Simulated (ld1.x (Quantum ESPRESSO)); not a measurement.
# Pseudopotential generation for P: PAW, LDA (PW92)

Task: generate the file, and judge it by its errors in other configurations, its logarithmic derivatives, its ghosts and its cutoff.

The numbers are computed with ld1.x (Quantum ESPRESSO) 7.5 (LDA (PW92), scalar-relativistic, spin-unpolarised reference atom).

### Step 1. The design

Typed settings, in words:

* element: phosphorus (P, Z = 15)
* type: PAW
* frozen core: [He]
* valence charge: 13
* reference configuration: 2s2 2p6 3s2 3p2 (charge +1)
* partial waves: 2s (bound): rcut 0.90, rcutus 0.95 bohr; 3s (bound): rcut 0.90, rcutus 0.95 bohr; 2p (bound): rcut 0.95, rcutus 1.10 bohr; 3p (bound): rcut 0.95, rcutus 1.10 bohr; 3d channel at 0.1 Ry: rcut 0.70, rcutus 0.80 bohr; 3d channel at 2.1 Ry: rcut 0.70, rcutus 0.80 bohr
* local potential: all-electron potential smoothed inside 0.65 bohr (lloc = -1)
* core correction: Bessel-smoothed model core, default radius (core density twice the valence density)
* augmentation charge: BESSEL, radius 0.60 bohr

An earlier all-electron run gives the scale for the radii.

All-electron outer shells of the reference configuration (LDA (PW92), scalar-relativistic, ld1.x):

```json
{"shell": "1s", "level (eV)": "-2086.91", "outermost node (bohr)": "–", "outermost maximum (bohr)": "0.07"}
{"shell": "2s", "level (eV)": "-183.77", "outermost node (bohr)": "0.14", "outermost maximum (bohr)": "0.42"}
{"shell": "2p", "level (eV)": "-135.16", "outermost node (bohr)": "–", "outermost maximum (bohr)": "0.35"}
{"shell": "3s", "level (eV)": "-23.32", "outermost node (bohr)": "0.65", "outermost maximum (bohr)": "1.54"}
{"shell": "3p", "level (eV)": "-14.30", "outermost node (bohr)": "0.64", "outermost maximum (bohr)": "1.74"}
{"shell": "3d", "level (eV)": "-3.92", "outermost node (bohr)": "–", "outermost maximum (bohr)": "2.83"}
```

### Step 2. Generation

File P.in:

```
 &input
   title='P', zed=15., rel=1, dft='PW', iswitch=3,
   config='[Ne] 3s2 3p2 3d-2',
   nld=3, rlderiv=1.20, eminld=-16.0, emaxld=5.0, deld=0.04
 /
 &inputp
   pseudotype=3, lpaw=.true., tm=.true., lloc=-1, rcloc=0.65,
   nlcc=.true., new_core_ps=.true.,
   which_augfun='BESSEL', rmatch_augfun=0.60,
   file_pseudopw='P.UPF', file_wfcaegen='ae.wfc', file_wfcncgen='nc.wfc', file_beta='beta', file_chi='chi', file_wfcusgen='us.wfc'
 /
6
2S  1  0   2.00   0.00  0.90  0.95  0.0
3S  2  0   2.00   0.00  0.90  0.95  0.0
2P  2  1   6.00   0.00  0.95  1.10  0.0
3P  3  1   2.00   0.00  0.95  1.10  0.0
3D  3  2  -2.00   0.10  0.70  0.80  0.0
3D  3  2  -2.00   2.10  0.70  0.80  0.0
 &test
   configts(1)='2s2 2p6 3s2 3p2'
 /
```

Run with:

```
ld1.x < P.in > P.out
```

What the program wrote to P.out (without the banner and most projector matrices):

```text
     Program LD1 v.7.5
     --------------------------- All-electron run ----------------------------

     P
     scalar relativistic calculation

     atomic number is 15.00
     dft =PW   lsd =0 sic =0 latt =0  beta=0.20 tr2=1.0E-14
     Exchange-correlation= PW
                           (   1   4   0   0   0   0   0)
     mesh =1147 r(mesh) = 101.18493 a.u. xmin = -7.00 dx = 0.01250
     1 Ry =  13.60569312 eV, c = 137.03599908

     n l     nl                  e(Ry)          e(Ha)          e(eV)
     1 0     1S 1( 2.00)      -153.3849       -76.6925     -2086.9085
     2 0     2S 1( 2.00)       -13.5069        -6.7535      -183.7708
     2 1     2P 1( 6.00)        -9.9344        -4.9672      -135.1641
     3 0     3S 1( 2.00)        -1.7141        -0.8570       -23.3209
     3 1     3P 1( 2.00)        -1.0511        -0.5255       -14.3006

     final scf error:  2.7E-15 reached in  19 iterations

     Etot =    -680.855466 Ry,    -340.427733 Ha,   -9263.510532 eV

     Ekin =     682.418148 Ry,     341.209074 Ha,    9284.771897 eV
     Encl =   -1615.962330 Ry,    -807.981165 Ha,  -21986.287565 eV
     Eh   =     295.811471 Ry,     147.905736 Ha,    4024.720101 eV
     Exc  =     -43.122755 Ry,     -21.561377 Ha,    -586.714965 eV

     normalization and overlap integrals

     s(1S/1S) =  1.000000  <r> =   0.1039  <r2> =    0.0145  r(max) =   0.0675
     s(2S/2S) =  1.000000  <r> =   0.5218  <r2> =    0.3248  r(max) =   0.4187
     s(2P/2P) =  1.000000  <r> =   0.4859  <r2> =    0.2966  r(max) =   0.3515
     s(3S/3S) =  1.000000  <r> =   1.8181  <r2> =    3.8209  r(max) =   1.5364
     s(3P/3P) =  1.000000  <r> =   2.1335  <r2> =    5.3544  r(max) =   1.7410

     ------------------------ End of All-electron run ------------------------

     --------------------- Generating PAW atomic setup --------------------

      Generating local potential from pseudized AE potential:
      Matching radius rcloc =   0.6500

      Local pseudo, rcloc= 0.649 Estimated cut-off energy=    55.98 Ry

      Computing core charge for nlcc:

       r > 0.14 : true rho core
      Core charge pseudized with two Bessel functions
      Integrated core pseudo-charge :   1.65
      Wfc-us  2S rcutus= 0.944  Estimated cut-off energy=    60.22 Ry
      Wfc-us  3S rcutus= 0.944  Estimated cut-off energy=   127.05 Ry
      Wfc-us  2P rcutus= 1.096  Estimated cut-off energy=    71.22 Ry
      Wfc-us  3P rcutus= 1.096  Estimated cut-off energy=    56.40 Ry
      Wfc-us  3D rcutus= 0.792  Estimated cut-off energy=   166.98 Ry
      Wfc-us  3D rcutus= 0.792  Estimated cut-off energy=   169.31 Ry

     Required augmentation: BESSEL   radius:    0.600000
     Suggested rho cutoff for augmentation: 274.27 Ry

     Estimated PAW energy = -266.314607 Ryd

     The PAW screened D coefficients
     2.28862     5.26333     0.00000     0.00000     0.00000     0.00000
     5.26333     2.68075     0.00000     0.00000     0.00000     0.00000
     0.00000     0.00000    -8.56858    -1.18935     0.00000     0.00000
     0.00000     0.00000    -1.18935     0.17181     0.00000     0.00000
     0.00000     0.00000     0.00000     0.00000    -0.13517    -0.14414
     0.00000     0.00000     0.00000     0.00000    -0.14414    -0.15204

     The PAW descreened D coefficients (US)
     6.24242    -1.15310     0.00000     0.00000     0.00000     0.00000
    -1.15310    -3.18553     0.00000     0.00000     0.00000     0.00000
     0.00000     0.00000    18.02318     5.34115     0.00000     0.00000
     0.00000     0.00000     5.34115     1.22692     0.00000     0.00000
     0.00000     0.00000     0.00000     0.00000    -0.08330    -0.06945
     0.00000     0.00000     0.00000     0.00000    -0.06945    -0.05249

     ------------------- End of pseudopotential generation -------------------

     [... the all-electron block is printed once more ...]


     Computing logarithmic derivative in   1.20408
     Computing logarithmic derivative in   1.20408
     Computing the partial wave expansion
     R is outside the sphere for l=    0 j= 0.00
     R is outside the sphere for l=    0 j= 0.00
     R is outside the sphere for l=    1 j= 0.00
     R is outside the sphere for l=    1 j= 0.00
     R is outside the sphere for l=    2 j= 0.00
     R is outside the sphere for l=    2 j= 0.00

     ---------------------- Testing the pseudopotential ----------------------

     P
     scalar relativistic calculation

     atomic number is 15.00   valence charge is 13.00
     dft = SLA  PW   NOGX NOGC   lsd =0 sic =0 latt =0  beta=0.20 tr2=1.0E-14
     mesh =1147 r(mesh) = 101.18493 xmin = -7.00 dx = 0.01250

     n l     nl             e AE (Ry)        e PS (Ry)    De AE-PS (Ry)
     1 0     2S   1( 2.00)      -13.50690      -13.50652       -0.00038
     2 1     2P   1( 6.00)       -9.93438       -9.93394       -0.00044
     2 0     3S   1( 2.00)       -1.71406       -1.71401       -0.00004
     3 1     3P   1( 2.00)       -1.05108       -1.05103       -0.00004

     eps = 7.3E-16  iter =  6

     Etot =    -680.855466 Ry,    -340.427733 Ha,   -9263.510532 eV
     Etotps =  -266.314283 Ry,    -133.157141 Ha,   -3623.390405 eV

     Ekin =     256.988191 Ry,     128.494095 Ha,    3496.502462 eV
     Encl =    -645.434363 Ry,    -322.717182 Ha,   -8781.581878 eV
     Ehrt =     165.255244 Ry,      82.627622 Ha,    2248.412143 eV
     Ecxc =     -43.123355 Ry,     -21.561677 Ha,    -586.723132 eV
     (Ecc =     -10.828381 Ry,      -5.414190 Ha,    -147.327624 eV)

     ---------------------- End of pseudopotential test ----------------------
```

It took 2.4 s on 1 thread of Neoverse-N1, shared host. (Generation and the later configuration tests together.)

All-electron and pseudo partial waves u(r) = r·R(r), from the program's wave files:

```tsv
r (bohr)	3p AE	3p PS	2s AE	2s PS
0.055	-0.0615	-0.0006	-0.6707	0.2633
0.110	-0.1662	-0.0021	-0.3260	0.5147
0.165	-0.2555	-0.0042	0.2419	0.7434
0.220	-0.3116	-0.0058	0.7476	0.9399
0.275	-0.3330	-0.0059	1.1096	1.0970
0.330	-0.3245	-0.0034	1.3268	1.2103
0.385	-0.2927	0.0030	1.4252	1.2782
0.440	-0.2439	0.0144	1.4361	1.3019
0.495	-0.1833	0.0315	1.3871	1.2852
0.550	-0.1153	0.0551	1.3007	1.2342
0.605	-0.0434	0.0852	1.1932	1.1564
0.660	0.0297	0.1217	1.0765	1.0601
0.715	0.1022	0.1639	0.9585	0.9535
0.770	0.1725	0.2108	0.8445	0.8442
0.825	0.2396	0.2611	0.7377	0.7383
0.880	0.3028	0.3132	0.6399	0.6401
0.935	0.3615	0.3656	0.5518	0.5518
0.990	0.4156	0.4167	0.4734	0.4734
1.045	0.4648	0.4650	0.4044	0.4044
1.100	0.5093	0.5093	0.3443	0.3443
1.155	0.5489	0.5489	0.2921	0.2921
1.210	0.5840	0.5840	0.2472	0.2472
1.265	0.6145	0.6145	0.2087	0.2087
1.320	0.6408	0.6408	0.1757	0.1757
1.375	0.6630	0.6630	0.1477	0.1477
1.430	0.6814	0.6814	0.1240	0.1240
```

### Step 3. Transferability test

File P.test.in:

```
 &input
   title='P', zed=15., rel=1, dft='PW', iswitch=2,
   config='[Ne] 3s2 3p2 3d-2'
 /
 &test
   file_pseudo='P.UPF', nconf=10,
   configts(1)='2s2 2p6 3s2 3p2',
   configts(2)='2s2 2p6 3s2 3p3',
   configts(3)='2s2 2p6 3s2 3p1',
   configts(4)='2s2 2p6 3s2 3p0',
   configts(5)='2s2 2p6 3s0 3p5',
   configts(6)='2s1 2p6 3s2 3p3',
   configts(7)='2s2 2p6 3s2 3p3.3',
   configts(8)='2s2 2p5 3s2 3p3',
   configts(9)='2s2 2p6 3s2 3p2', lsdts(9)=1,
   configts(10)='2s2 2p6 3s2 3p3', lsdts(10)=1
 /
```

Run with:

```
ld1.x < P.test.in > P.test.out
```

P.test.out, the pseudopotential blocks, each with the warnings that came before it:

```text
     ---------------------- Testing the pseudopotential ----------------------

     P
     scalar relativistic calculation

     atomic number is 15.00   valence charge is 13.00
     dft =SLA  PW   NOGX NOGC   lsd =0 sic =0 latt =0  beta=0.20 tr2=1.0E-14
     mesh =1147 r(mesh) = 101.18493 xmin = -7.00 dx = 0.01250

     n l     nl             e AE (Ry)        e PS (Ry)    De AE-PS (Ry)
     1 0     2S   1( 2.00)      -13.50690      -13.50652       -0.00038
     2 1     2P   1( 6.00)       -9.93438       -9.93394       -0.00044
     2 0     3S   1( 2.00)       -1.71406       -1.71401       -0.00004
     3 1     3P   1( 2.00)       -1.05108       -1.05103       -0.00004

     eps = 7.3E-16  iter =  6

     Etot =    -680.855466 Ry,    -340.427733 Ha,   -9263.510532 eV
     Etotps =  -266.314283 Ry,    -133.157141 Ha,   -3623.390405 eV

     Ekin =     256.988191 Ry,     128.494095 Ha,    3496.502462 eV
     Encl =    -645.434363 Ry,    -322.717182 Ha,   -8781.581878 eV
     Ehrt =     165.255244 Ry,      82.627622 Ha,    2248.412143 eV
     Ecxc =     -43.123355 Ry,     -21.561677 Ha,    -586.723132 eV
     (Ecc =     -10.828381 Ry,      -5.414190 Ha,    -147.327624 eV)

     ---------------------- End of pseudopotential test ----------------------

     ---------------------- Testing the pseudopotential ----------------------

     P
     [...]
     n l     nl             e AE (Ry)        e PS (Ry)    De AE-PS (Ry)
     1 0     2S   1( 2.00)      -12.72605      -12.72588       -0.00017
     2 1     2P   1( 6.00)       -9.15187       -9.15155       -0.00032
     2 0     3S   1( 2.00)       -1.03020       -1.03020        0.00001
     3 1     3P   1( 3.00)       -0.41135       -0.41136        0.00000

     eps = 2.3E-15  iter =  9

     Etot =    -681.576847 Ry,    -340.788423 Ha,   -9273.325416 eV
     Etotps =  -267.035689 Ry,    -133.517844 Ha,   -3633.205636 eV
     dEtot_ae =      -0.721381 Ry
     dEtot_ps =      -0.721406 Ry,   Delta E=       0.000026 Ry

     [...]
     ---------------------- End of pseudopotential test ----------------------

     ---------------------- Testing the pseudopotential ----------------------

     P
     [...]
     n l     nl             e AE (Ry)        e PS (Ry)    De AE-PS (Ry)
     1 0     2S   1( 2.00)      -14.45522      -14.45484       -0.00038
     2 1     2P   1( 6.00)      -10.88600      -10.88574       -0.00025
     2 0     3S   1( 2.00)       -2.49986       -2.49977       -0.00009
     3 1     3P   1( 1.00)       -1.79267       -1.79261       -0.00006

     eps = 3.2E-15  iter =  7

     Etot =    -679.441064 Ry,    -339.720532 Ha,   -9244.266608 eV
     Etotps =  -264.899861 Ry,    -132.449931 Ha,   -3604.146218 eV
     dEtot_ae =       1.414402 Ry
     dEtot_ps =       1.414422 Ry,   Delta E=      -0.000019 Ry

     [...]
     ---------------------- End of pseudopotential test ----------------------

     ---------------------- Testing the pseudopotential ----------------------

     P
     [...]
     n l     nl             e AE (Ry)        e PS (Ry)    De AE-PS (Ry)
     1 0     2S   1( 2.00)      -15.54896      -15.54945        0.00049
     2 1     2P   1( 6.00)      -11.98495      -11.98588        0.00093
     2 0     3S   1( 2.00)       -3.36207       -3.36209        0.00002
     3 1     3P   1( 0.00)       -2.61245       -2.61261        0.00016

     eps = 4.1E-15  iter =  7

     Etot =    -677.244235 Ry,    -338.622117 Ha,   -9214.377230 eV
     Etotps =  -262.702904 Ry,    -131.351452 Ha,   -3574.255092 eV
     dEtot_ae =       3.611231 Ry
     dEtot_ps =       3.611379 Ry,   Delta E=      -0.000148 Ry

     [...]
     ---------------------- End of pseudopotential test ----------------------

     ---------------------- Testing the pseudopotential ----------------------

     P
     [...]
     n l     nl             e AE (Ry)        e PS (Ry)    De AE-PS (Ry)
     1 0     2S   1( 2.00)      -12.93730      -12.93697       -0.00033
     2 1     2P   1( 6.00)       -9.36042       -9.35984       -0.00058
     2 0     3S   1( 0.00)       -1.12962       -1.12960       -0.00002
     3 1     3P   1( 5.00)       -0.48953       -0.48950       -0.00002

     eps = 5.8E-15  iter = 14

     Etot =    -680.317155 Ry,    -340.158577 Ha,   -9256.186435 eV
     Etotps =  -265.775958 Ry,    -132.887979 Ha,   -3616.066129 eV
     dEtot_ae =       0.538311 Ry
     dEtot_ps =       0.538324 Ry,   Delta E=      -0.000013 Ry

     [...]
     ---------------------- End of pseudopotential test ----------------------

     ---------------------- Testing the pseudopotential ----------------------

     P
     [...]
     n l     nl             e AE (Ry)        e PS (Ry)    De AE-PS (Ry)
     1 0     2S   1( 1.00)      -14.91566      -14.91718        0.00153
     2 1     2P   1( 6.00)      -11.41299      -11.41729        0.00429
     2 0     3S   1( 2.00)       -1.94157       -1.94012       -0.00145
     3 1     3P   1( 3.00)       -1.22245       -1.22245       -0.00001

     eps = 4.0E-15  iter = 16

     Etot =    -667.778312 Ry,    -333.889156 Ha,   -9085.586788 eV
     Etotps =  -253.235053 Ry,    -126.617526 Ha,   -3445.438413 eV
     dEtot_ae =      13.077154 Ry
     dEtot_ps =      13.079230 Ry,   Delta E=      -0.002076 Ry

     [...]
     ---------------------- End of pseudopotential test ----------------------

     ---------------------- Testing the pseudopotential ----------------------

     P
     [...]
     n l     nl             e AE (Ry)        e PS (Ry)    De AE-PS (Ry)
     1 0     2S   1( 2.00)      -12.53071      -12.53059       -0.00012
     2 1     2P   1( 6.00)       -8.95630       -8.95603       -0.00027
     2 0     3S   1( 2.00)       -0.85132       -0.85134        0.00001
     3 1     3P   1( 3.30)       -0.24498       -0.24499        0.00001

     eps = 2.7E-15  iter =  9

     Etot =    -681.674941 Ry,    -340.837470 Ha,   -9274.660054 eV
     Etotps =  -267.133791 Ry,    -133.566896 Ha,   -3634.540384 eV
     dEtot_ae =      -0.819475 Ry
     dEtot_ps =      -0.819508 Ry,   Delta E=       0.000034 Ry

     [...]
     ---------------------- End of pseudopotential test ----------------------

     Warning: n=1, l=0 expected 0 nodes, found 1
     Warning: n=2, l=0 expected 1 nodes, found 2
     Warning: n=2, l=1 expected 0 nodes, found 1
     Warning: n=3, l=1 expected 1 nodes, found 0
     ---------------------- Testing the pseudopotential ----------------------

     P
     [...]
     n l     nl             e AE (Ry)        e PS (Ry)    De AE-PS (Ry)
     1 0     2S   1( 2.00)      -14.99963      -17.71917        2.71954  !
     2 1     2P   1( 5.00)      -11.53596      -14.27830        2.74234  !
     2 0     3S   1( 2.00)       -1.94317       -4.01183        2.06865  !
     3 1     3P   1( 3.00)       -1.22575       -0.25588       -0.96987  !

     eps = 4.2E-15  iter = 54

     Etot =    -671.261908 Ry,    -335.630954 Ha,   -9132.983530 eV
     Etotps =  -250.623330 Ry,    -125.311665 Ha,   -3409.904122 eV
     dEtot_ae =       9.593558 Ry
     dEtot_ps =      15.690952 Ry,   Delta E=      -6.097395 Ry

     [...]
     ---------------------- End of pseudopotential test ----------------------

     ---------------------- Testing the pseudopotential ----------------------

     P
     [...]
     n l     nl             e AE (Ry)        e PS (Ry)    De AE-PS (Ry)
     1 0     2S   1( 1.00)      -13.50408      -13.50383       -0.00025
     2 1     2P   1( 3.00)       -9.93421       -9.93386       -0.00035
     2 0     3S   1( 1.00)       -1.76896       -1.76894       -0.00002
     3 1     3P   1( 2.00)       -1.10200       -1.10197       -0.00003
     1 0     2S   2( 1.00)      -13.48057      -13.48028       -0.00029
     2 1     2P   2( 3.00)       -9.90484       -9.90453       -0.00032
     2 0     3S   2( 1.00)       -1.62442       -1.62439       -0.00002
     3 1     3P   2( 0.00)       -0.96820       -0.96818       -0.00002

     eps = 2.6E-15  iter =  9

     Etot =    -680.921417 Ry,    -340.460709 Ha,   -9264.407847 eV
     Etotps =  -266.380236 Ry,    -133.190118 Ha,   -3624.287744 eV
     dEtot_ae =      -0.065951 Ry
     dEtot_ps =      -0.065953 Ry,   Delta E=       0.000002 Ry

     [...]
     ---------------------- End of pseudopotential test ----------------------

     ---------------------- Testing the pseudopotential ----------------------

     P
     [...]
     n l     nl             e AE (Ry)        e PS (Ry)    De AE-PS (Ry)
     1 0     2S   1( 1.00)      -12.70675      -12.70671       -0.00004
     2 1     2P   1( 3.00)       -9.13571       -9.13548       -0.00023
     2 0     3S   1( 1.00)       -1.08546       -1.08549        0.00003
     3 1     3P   1( 3.00)       -0.46136       -0.46137        0.00002
     1 0     2S   2( 1.00)      -12.67771      -12.67769       -0.00002
     2 1     2P   2( 3.00)       -9.09944       -9.09930       -0.00014
     2 0     3S   2( 1.00)       -0.90636       -0.90637        0.00001
     3 1     3P   2( 0.00)       -0.30256       -0.30256       -0.00000

     eps = 5.3E-15  iter = 12

     Etot =    -681.694537 Ry,    -340.847268 Ha,   -9274.926668 eV
     Etotps =  -267.153399 Ry,    -133.576700 Ha,   -3634.807170 eV
     dEtot_ae =      -0.839070 Ry
     dEtot_ps =      -0.839117 Ry,   Delta E=       0.000046 Ry

     [...]
     ---------------------- End of pseudopotential test ----------------------
```

1 test gave no usable energy difference (2s2 2p5 3s2 3p3).

Excitation and ionisation energies from 2s2 2p6 3s2 3p2, with the error of the potential. Spin-polarised rows fill open shells by Hund's rule and count from the unpolarised reference.

| valence configuration | charge | ΔE all-electron (eV) | error AE − PS (meV) |
| --- | --- | --- | --- |
| 2s2 2p6 3s2 3p3 | 0 | -9.815 | +0.4 |
| 2s2 2p6 3s2 3p1 | +2 | 19.244 | -0.3 |
| 2s2 2p6 3s2 3p0 | +3 | 49.133 | -2.0 |
| 2s2 2p6 3s0 3p5 | 0 | 7.324 | -0.2 |
| 2s1 2p6 3s2 3p3 | +1 | 177.924 | -28 |
| 2s2 2p6 3s2 3p3.3 | -0.3 | -11.150 | +0.5 |
| 2s2 2p6 3s2 3p2 (spin-polarised) | +1 | -0.897 | 0.0 |
| 2s2 2p6 3s2 3p3 (spin-polarised) | 0 | -11.416 | +0.6 |

### Step 4. Scattering by logarithmic derivatives

Taken from the files of the generation run. The phase is arctan(r·u′/u) with u = r·R, unwrapped, with energies in Ry. A pole is an energy at which the radial function vanishes at the test radius. The pseudo phase is shifted by a multiple of π to meet the all-electron one at the reference energy. Levels narrower than the energy grid can be missing from the poles. Left out: s, where the overlap operator is not positive , so their phases aren't trusted. The last column is the largest difference on the grid between −1 and +1 Ry.

| channel | radius (bohr) | reference (Ry) | poles AE | poles PS | window around the reference with phases within 0.05 rad (Ry) | largest difference near zero (rad) |
| --- | --- | --- | --- | --- | --- | --- |
| p | 1.20 | -1.05 | -9.53 | -9.53 | the whole range | 0.005 |
| d | 1.20 | 0.10 | none | none | the whole range | 0.000 |

Phases (rad) along the scan:

```tsv
E (Ry)	p AE	p PS	d AE	d PS
-16.00	1.323	1.322	1.361	1.361
-15.04	1.309	1.308	1.355	1.355
-14.08	1.290	1.289	1.347	1.347
-13.12	1.263	1.262	1.339	1.339
-12.16	1.218	1.216	1.330	1.330
-11.20	1.099	1.097	1.320	1.320
-10.24	-0.330	-0.331	1.308	1.308
-9.28	-1.643	-1.643	1.295	1.295
-8.32	-1.763	-1.764	1.280	1.280
-7.36	-1.818	-1.819	1.262	1.262
-6.40	-1.860	-1.861	1.241	1.241
-5.44	-1.900	-1.901	1.215	1.215
-4.48	-1.944	-1.945	1.182	1.182
-3.52	-1.997	-1.998	1.140	1.140
-2.56	-2.065	-2.066	1.083	1.083
-1.60	-2.159	-2.159	1.004	1.004
-0.64	-2.298	-2.298	0.883	0.883
0.32	-2.516	-2.518	0.688	0.688
1.28	-2.864	-2.875	0.350	0.350
2.24	-3.340	-3.368	-0.170	-0.170
3.20	-3.785	-3.826	-0.689	-0.689
4.16	-4.087	-4.130	-1.025	-1.025
```

### Step 5. Cutoff and ghost test in a Bessel basis

This step uses the generator's waves and projectors in a separate script. Basis: spherical Bessel functions vanishing at 20 bohr, q² up to the cutoff; potential fixed at the reference.

No cutoffs are read. The overlap operator is not positive in s (lowest eigenvalue -0.038), so the test is not defined there. The ghost test is not conclusive.

### Step 6. Outcome

| quantity | value |
| --- | --- |
| cutoffs | not determined |
| bound ghosts | not determined |
| largest test error (AE − PS), unpolarised tests | -28 meV, for 2s1 2p6 3s2 3p3 (1 test unsolved) |
| largest phase difference near zero energy, channels read | 0.005 rad |
| lowest eigenvalue of the overlap (Bessel basis) | -0.038 (s) |

The overlap operator is not positive definite in s, so a plane-wave run would break down once the basis is large enough. By total energies transferability is fair where solved: the largest error is 28 meV on 177.9 eV, for 2s1 2p6 3s2 3p3. Of the tests 1 gave no usable energy difference, which is a warning in itself. No cutoffs are read. Ghosts could not be judged. 
